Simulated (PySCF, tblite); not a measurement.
# C₆H₁₁OSe−: geometry, infrared bands and NMR shifts

Wanted: the infrared bands and NMR shifts of C₆H₁₁OSe− (`O[C@@H]1CC[C@H](C[Se-])C1`), by calculation.

Programs: tblite 0.8.0 and PySCF 2.14.0, with density-fitted response routines of our own. Each step states its level of theory. These are calculated values for one molecule in the gas phase, unless marked as measured. Atoms count from 0, in the outputs and in this text.

### Step 1. The starting structure

19 atoms, charge -1, multiplicity 1; geometry from: force field or distance geometry start.

Bonds of the start (Å): O0–C1 1.40, C1–C2 1.53, C2–C3 1.49, C3–C4 1.49, C4–C5 1.52, C5–Se6 1.94, C4–C7 1.52, C7–C1 1.50, O0–H8 0.99, C1–H9 1.12, C2–H10 1.14, C2–H11 1.10, C3–H12 1.11, C3–H13 1.12, C4–H14 1.10, C5–H15 1.10, C5–H16 1.11, C7–H17 1.11, C7–H18 1.10.

### Step 2. Optimising the geometry with GFN2-xTB

The job: settings as JSON, then the geometry in Å.

```
{"job": {"kind": "relax", "xc": "GFN2-xTB", "basis": "xTB"}, "charge": -1, "multiplicity": 1}
O     -1.178100     1.733800     1.186700
C     -1.232600     0.823100     0.128600
C     -1.270800    -0.589900     0.703100
C     -0.180300    -1.359700     0.041500
C      0.634100    -0.447800    -0.804600
C      2.022000    -0.378100    -0.181000
Se     1.828000     0.319300     1.619300
C     -0.004100     0.928100    -0.725800
H     -0.974100     2.643700     0.858600
H     -2.156600     0.955800    -0.488400
H     -2.284000    -1.079600     0.541800
H     -1.141900    -0.552000     1.791500
H      0.499500    -1.854800     0.767600
H     -0.658300    -2.151400    -0.592200
H      0.662300    -0.799100    -1.851800
H      2.622100     0.351500    -0.744300
H      2.444000    -1.402700    -0.179600
H     -0.340500     1.198800    -1.752200
H      0.699500     1.670100    -0.326300
```

Run with:

```sh
> OMP_NUM_THREADS=1 python probes_run.py task.json out
```

The driver reads the jobs from task.json and runs them one after another.

The program printed:

```text
step      E/eV     max force
  0    -705.41410    2.498
  1    -705.61298    0.850
  2    -705.67758    0.709
  3    -705.79004    0.649
  4    -705.83414    0.441
  5    -705.85992    0.348
  6    -705.87946    0.336
  7    -705.90283    0.363
  8    -705.92637    0.432
  9    -705.94631    0.323
 10    -705.96038    0.359
 11    -705.97441    0.363
 12    -705.99332    0.432
 13    -706.01566    0.482
 14    -706.03904    0.451
 15    -706.06279    0.472
 16    -706.08566    0.547
 17    -705.96302    2.730
 18    -706.11854    0.465
 19    -706.13872    0.390
 20    -706.12655    2.438
 21    -706.20287    0.422
 22    -706.22881    0.377
 23    -706.18898    2.385
 24    -706.26451    0.364
 25    -706.27853    0.374
 26    -706.30327    1.110
 27    -706.32174    0.328
 28    -706.33664    0.277
 29    -706.35680    0.290
 30    -706.37027    0.241
 31    -706.38110    0.224
 32    -706.39104    0.234
 33    -706.39689    0.248
 34    -706.40242    0.203
 35    -706.40736    0.146
 36    -706.41103    0.136
 37    -706.41328    0.118
 38    -706.41485    0.079
 39    -706.41614    0.071
 40    -706.41717    0.085
 41    -706.41795    0.065
 42    -706.41860    0.064
 43    -706.41925    0.057
 44    -706.42021    0.080
 45    -706.42154    0.092
 46    -706.42331    0.110
 47    -706.42547    0.138
 48    -706.42811    0.162
 49    -706.43124    0.159
 50    -706.43456    0.130
 51    -706.43729    0.102
 52    -706.43905    0.081
 53    -706.44037    0.077
 54    -706.44153    0.067
 55    -706.44233    0.050
 56    -706.44280    0.044
 57    -706.44316    0.042
 58    -706.44360    0.047
 59    -706.44420    0.057
 60    -706.44487    0.058
 61    -706.44539    0.054
 62    -706.44578    0.058
 63    -706.44611    0.045
 64    -706.44642    0.035
 65    -706.44670    0.026
 66    -706.44688    0.028
 67    -706.44699    0.028
 68    -706.44708    0.025
 69    -706.44714    0.018
 70    -706.44718    0.013
 71    -706.44721    0.015
 72    -706.44724    0.014
 73    -706.44727    0.012
 74    -706.44730    0.014
 75    -706.44733    0.015
 76    -706.44736    0.016
 77    -706.44740    0.017
 78    -706.44745    0.024
 79    -706.44752    0.030
 80    -706.44760    0.026
 81    -706.44767    0.017
 82    -706.44771    0.013
 83    -706.44773    0.010
```

Along the way: (not every step is listed)

```csv
step,energy from step 0 (eV),largest force (eV/Å)
0,0.0000,2.4979
1,-0.1989,0.8499
2,-0.2635,0.7090
3,-0.3759,0.6488
4,-0.4200,0.4408
5,-0.4458,0.3477
6,-0.4654,0.3357
7,-0.4887,0.3627
8,-0.5123,0.4321
15,-0.6487,0.4723
22,-0.8147,0.3773
29,-0.9427,0.2903
36,-0.9969,0.1358
43,-1.0052,0.0573
50,-1.0205,0.1297
57,-1.0291,0.0421
64,-1.0323,0.0352
71,-1.0331,0.0149
78,-1.0334,0.0241
79,-1.0334,0.0301
80,-1.0335,0.0262
81,-1.0336,0.0169
82,-1.0336,0.0127
83,-1.0336,0.0102
```

Distances of close pairs at the start and the end, largest changes first:

```csv
bond,before (Å),after (Å),change (Å)
C3–C4,1.487,1.538,+0.051
C2–H10,1.137,1.091,-0.045
C1–C7,1.500,1.539,+0.039
C2–C3,1.490,1.521,+0.032
C3–H13,1.121,1.095,-0.026
C7–H17,1.114,1.092,-0.022
C3–H12,1.111,1.090,-0.021
C1–H9,1.119,1.098,-0.021
```

The end geometry stands in the next job.

### Step 3. Harmonic vibrations with GFN2-xTB

The job: settings as JSON, then the geometry in Å.

```
{"job": {"kind": "ir", "xc": "GFN2-xTB", "basis": "xTB"}, "charge": -1, "multiplicity": 1}
O     -1.685437     1.924348     0.743353
C     -1.366021     0.789004    -0.026671
C     -1.176376    -0.476803     0.814101
C     -0.306643    -1.380993    -0.046666
C      0.656606    -0.431378    -0.777998
C      2.036031    -0.358978    -0.135459
Se     2.099792     0.366614     1.684070
C     -0.042466     0.936841    -0.797224
H     -0.947918     2.037872     1.360496
H     -2.207979     0.669550    -0.720674
H     -2.123274    -0.936776     1.101968
H     -0.627919    -0.207653     1.717352
H      0.236845    -2.106508     0.557874
H     -0.920766    -1.923462    -0.773145
H      0.821489    -0.792618    -1.804484
H      2.684462     0.284832    -0.734968
H      2.484266    -1.353977    -0.088505
H     -0.204117     1.307079    -1.811334
H      0.579623     1.662258    -0.269548
```

The program printed:

```text
mode    cm-1     km/mol
  1     -33.8      4.89
  2      97.2      3.81
  3     157.4      5.88
  4     172.2      3.08
  5     329.5      0.46
  6     391.8      0.65
  7     415.2      2.51
  8     486.3      5.63
  9     511.2    153.17
 10     532.4      6.57
 11     558.3      1.67
 12     690.3      0.56
 13     823.7      7.57
 14     842.6      3.26
 15     863.2      1.01
 16     906.1      3.34
 17     967.8      7.47
 18    1018.3      3.10
 19    1026.0      9.14
 20    1057.3     18.04
 21    1088.4      7.63
 22    1105.9     82.92
 23    1130.2     12.75
 24    1136.4      6.94
 25    1147.6      1.15
 26    1189.6      4.33
 27    1208.5      1.45
 28    1246.2     52.20
 29    1259.0     10.67
 30    1282.2      6.62
 31    1286.4      9.72
 32    1303.7     15.01
 33    1313.7      8.02
 34    1327.1     10.71
 35    1335.6     26.83
 36    1366.7    123.20
 37    1461.0      6.55
 38    1473.0      6.38
 39    1479.0      9.42
 40    1491.6      8.48
 41    2848.7    100.19
 42    2899.9     63.59
 43    2923.3    116.38
 44    2929.5     53.62
 45    2946.0     75.95
 46    2964.0    119.29
 47    2971.9    110.38
 48    2982.9     26.34
 49    2997.3     28.95
 50    3002.2     34.91
 51    3481.6     13.19
```

Hardware: 1 thread of Intel Xeon at 2.50GHz, shared host.

Which atoms move in the most intense modes:

```csv
cm⁻¹,km/mol,atoms
511,153.2,"H8 82 %, O0 13 %"
1106,82.9,"C1 35 %, O0 22 %, H9 14 %"
1367,123.2,"H9 38 %, H8 28 %, C1 17 %"
2849,100.2,H14 91 %
2923,116.4,H13 85 %
2946,76.0,"H16 63 %, H15 32 %"
2964,119.3,H17 79 %
2972,110.4,H10 85 %
```

### Step 4. Shielding tensors: PBE0/pcSseg-1

Same as in step 3 but for these lines:

```diff
@@ -1,2 +1,2 @@
-{"job": {"kind": "ir", "xc": "GFN2-xTB", "basis": "xTB"}, "charge": -1, "multiplicity": 1}
+{"job": {"kind": "nmr", "xc": "PBE0", "basis": "pcSseg-1"}, "charge": -1, "multiplicity": 1}
 O     -1.685437     1.924348     0.743353
```

Method: GIAO PBE0/pcSseg-1 NMR shielding, non-relativistic, gas phase.

The program printed:

```text
coarse grid: 70784 points
cycle   1  E = -2711.0021908226  dE = -7.325e-02  |g| = 9.180e-01  |ddm| = 3.960e+00
cycle   2  E = -2710.9816452487  dE =  2.055e-02  |g| = 8.824e-01  |ddm| = 2.109e+00
cycle   3  E = -2711.1295388947  dE = -1.479e-01  |g| = 2.072e-01  |ddm| = 1.144e+00
cycle   4  E = -2711.1357497686  dE = -6.211e-03  |g| = 3.829e-02  |ddm| = 1.871e-01
cycle   5  E = -2711.1360571436  dE = -3.074e-04  |g| = 1.904e-02  |ddm| = 7.083e-02
cycle   6  E = -2711.1361229384  dE = -6.579e-05  |g| = 1.915e-03  |ddm| = 1.836e-02
cycle   7  E = -2711.1361238361  dE = -8.977e-07  |g| = 1.030e-03  |ddm| = 5.163e-03
final grid: 150624 points
cycle   8  E = -2711.1361535047  dE = -4.562e-08  |g| = 1.322e-03  |ddm| = 5.210e-03
cycle   9  E = -2711.1361532726  dE =  2.321e-07  |g| = 1.702e-03  |ddm| = 3.846e-03
cycle  10  E = -2711.1361538631  dE = -5.905e-07  |g| = 1.282e-04  |ddm| = 2.033e-03
cycle  11  E = -2711.1361538666  dE = -3.472e-09  |g| = 1.704e-05  |ddm| = 1.348e-04
cycle  12  E = -2711.1361538667  dE = -6.639e-11  |g| = 6.625e-06  |ddm| = 3.509e-05
converged SCF energy = -2711.1361538667

GIAO shielding tensors (ppm)
atom      isotropic    diamagn.    paramagn.     s11        s22        s33       span
  0 O      283.954     389.680    -105.726    252.614    267.070    332.179     79.564
  1 C      103.834     244.695    -140.861     65.658    104.882    140.961     75.303
  2 C      144.602     246.204    -101.602    124.297    148.580    160.928     36.631
  3 C      152.412     246.570     -94.158    124.193    158.010    175.032     50.839
  4 C      146.089     244.305     -98.216    130.436    153.160    154.670     24.233
  5 C      151.109     240.709     -89.600    132.683    147.267    173.376     40.693
  6 Se    2060.152    3002.387    -942.235   1586.492   1905.913   2688.051   1101.559
  7 C      146.689     246.390     -99.701    112.048    150.734    177.285     65.237
  8 H       29.756      31.835      -2.079     19.265     30.526     39.476     20.210
  9 H       27.788      30.833      -3.044     24.799     27.025     31.541      6.742
 10 H       30.446      30.379       0.066     26.594     27.834     36.909     10.315
 11 H       27.181      29.314      -2.134     22.349     26.649     32.545     10.196
 12 H       29.861      30.694      -0.832     25.427     28.828     35.329      9.902
 13 H       30.547      31.416      -0.869     25.411     28.243     37.987     12.577
 14 H       29.499      31.916      -2.417     24.538     27.408     36.552     12.014
 15 H       28.874      29.962      -1.088     20.291     28.599     37.733     17.442
 16 H       28.730      30.051      -1.322     20.784     28.469     36.936     16.152
 17 H       30.077      31.255      -1.179     25.770     28.331     36.129     10.358
 18 H       28.017      30.447      -2.430     23.235     29.138     31.677      8.442
```

It took 3.6 min on 1 thread of Intel Xeon at 2.50GHz, shared host; peak memory 1 GiB.

The references, computed at this level on geometries of the same kind, shield at (ppm): ¹H TMS 31.72, ¹³C TMS 186.9, ¹⁷O H2O 336.1, ⁷⁷Se Me2Se 1758. Their shielding less the atom's gives the shift. The references are single molecules in the gas phase, so shifts against H2O, NH3, PH3, H3PO4 or CFCl3 are not on the usual liquid scales and can be off by tens of ppm.

```csv
atoms,environment,σ (ppm),δ (ppm)
C1,sp3 CH bonded to O,103.8,83.1
C2,sp3 CH2 in a ring,144.6,42.3
C4,sp3 CH in a ring,146.1,40.8
C7,sp3 CH2 in a ring,146.7,40.2
C5,sp3 CH2 bonded to Se,151.1,35.8
C3,sp3 CH2 in a ring,152.4,34.5
H11,hydrogen on an sp3 CH2 in a ring,27.18,4.54
H9,hydrogen on an sp3 CH bonded to O,27.79,3.93
H18,hydrogen on an sp3 CH2 in a ring,28.02,3.70
H16,hydrogen on an sp3 CH2 bonded to Se,28.73,2.99
H15,hydrogen on an sp3 CH2 bonded to Se,28.87,2.84
H14,hydrogen on an sp3 CH in a ring,29.50,2.22
H8,hydrogen on an alcohol oxygen,29.76,1.96
H12,hydrogen on an sp3 CH2 in a ring,29.86,1.86
H17,hydrogen on an sp3 CH2 in a ring,30.08,1.64
H10,hydrogen on an sp3 CH2 in a ring,30.45,1.27
H13,hydrogen on an sp3 CH2 in a ring,30.55,1.17
O0,alcohol oxygen,284.0,52.1
Se6,selenium bonded to C,2060,-302
```

The run also stored atomic charges by several schemes (e):

```csv
atoms,Mulliken,IAO,Hirshfeld,ESP fit
O0,-0.48,-0.57,-0.26,-0.66
C1,0.04,0.10,0.04,0.19
C2,-0.15,-0.29,-0.10,-0.13
C3,-0.15,-0.26,-0.08,-0.39
C4,-0.31,-0.10,-0.04,0.32
C5,-0.20,-0.36,-0.13,-0.73
Se6,-0.74,-0.76,-0.58,-0.73
C7,-0.09,-0.29,-0.10,-0.09
```

Mayer bond orders: O0–C1 0.91, C1–C2 1.01, C2–C3 1.03, C3–C4 1.00, C4–C5 1.00, C5–Se6 1.05, C4–C7 0.98, C7–C1 1.01.

Ring of atoms C1, C2, C3, C4, C7: NICS(0) -5.2, NICS(1) -3.5, NICS(1)zz -6.3 ppm (means of both faces).

### Step 5. Summary of results

```
                                 quantity                                                                 value
strongest single infrared mode (GFN2-xTB)                                                  511 cm⁻¹, 153 km/mol
             zero-point energy (GFN2-xTB)                                                        100.7 kcal/mol
   ¹³C shifts against TMS (PBE0/pcSseg-1)                                83.1, 42.3, 40.8, 40.2, 35.8, 34.5 ppm
    ¹H shifts against TMS (PBE0/pcSseg-1)  4.54, 3.93, 3.70, 2.99, 2.84, 2.22, 1.96, 1.86, 1.64, 1.27, 1.17 ppm
   ¹⁷O shifts against H2O (PBE0/pcSseg-1)                                                              52.1 ppm
⁷⁷Se shifts against Me2Se (PBE0/pcSseg-1)                                                              -302 ppm
```

What this shows: The optimisation took 83 steps and gained 1.034 eV; among the close pairs (by a distance rule), C3–C4 changed most, from 1.487 to 1.538 Å. The lowest mode is imaginary (34i cm⁻¹), so the xTB geometry is not a minimum. The strongest single mode, at 511 cm⁻¹, moves mainly H8. GFN2-xTB is a fitted tight-binding method: band positions and strengths are rough. Its intensities can rank the bands wrongly. C1 (sp3 CH bonded to O) lies farthest downfield among carbon, at 83.1 ppm; deshielded by the electronegative neighbour. At PBE0/pcSseg-1: The widest tensor belongs to Se6: span 1102 ppm, with a paramagnetic part of -942 ppm. Spin-orbit coupling is left out, which matters for shieldings and couplings at and beside the heavy atoms. At PBE0/pcSseg-1 the HOMO lies above zero (+0.15 eV), as often for anions in the gas phase: self-interaction error lifts it, or the electron is held by the finite basis alone; counter-ions and solvent are missing.
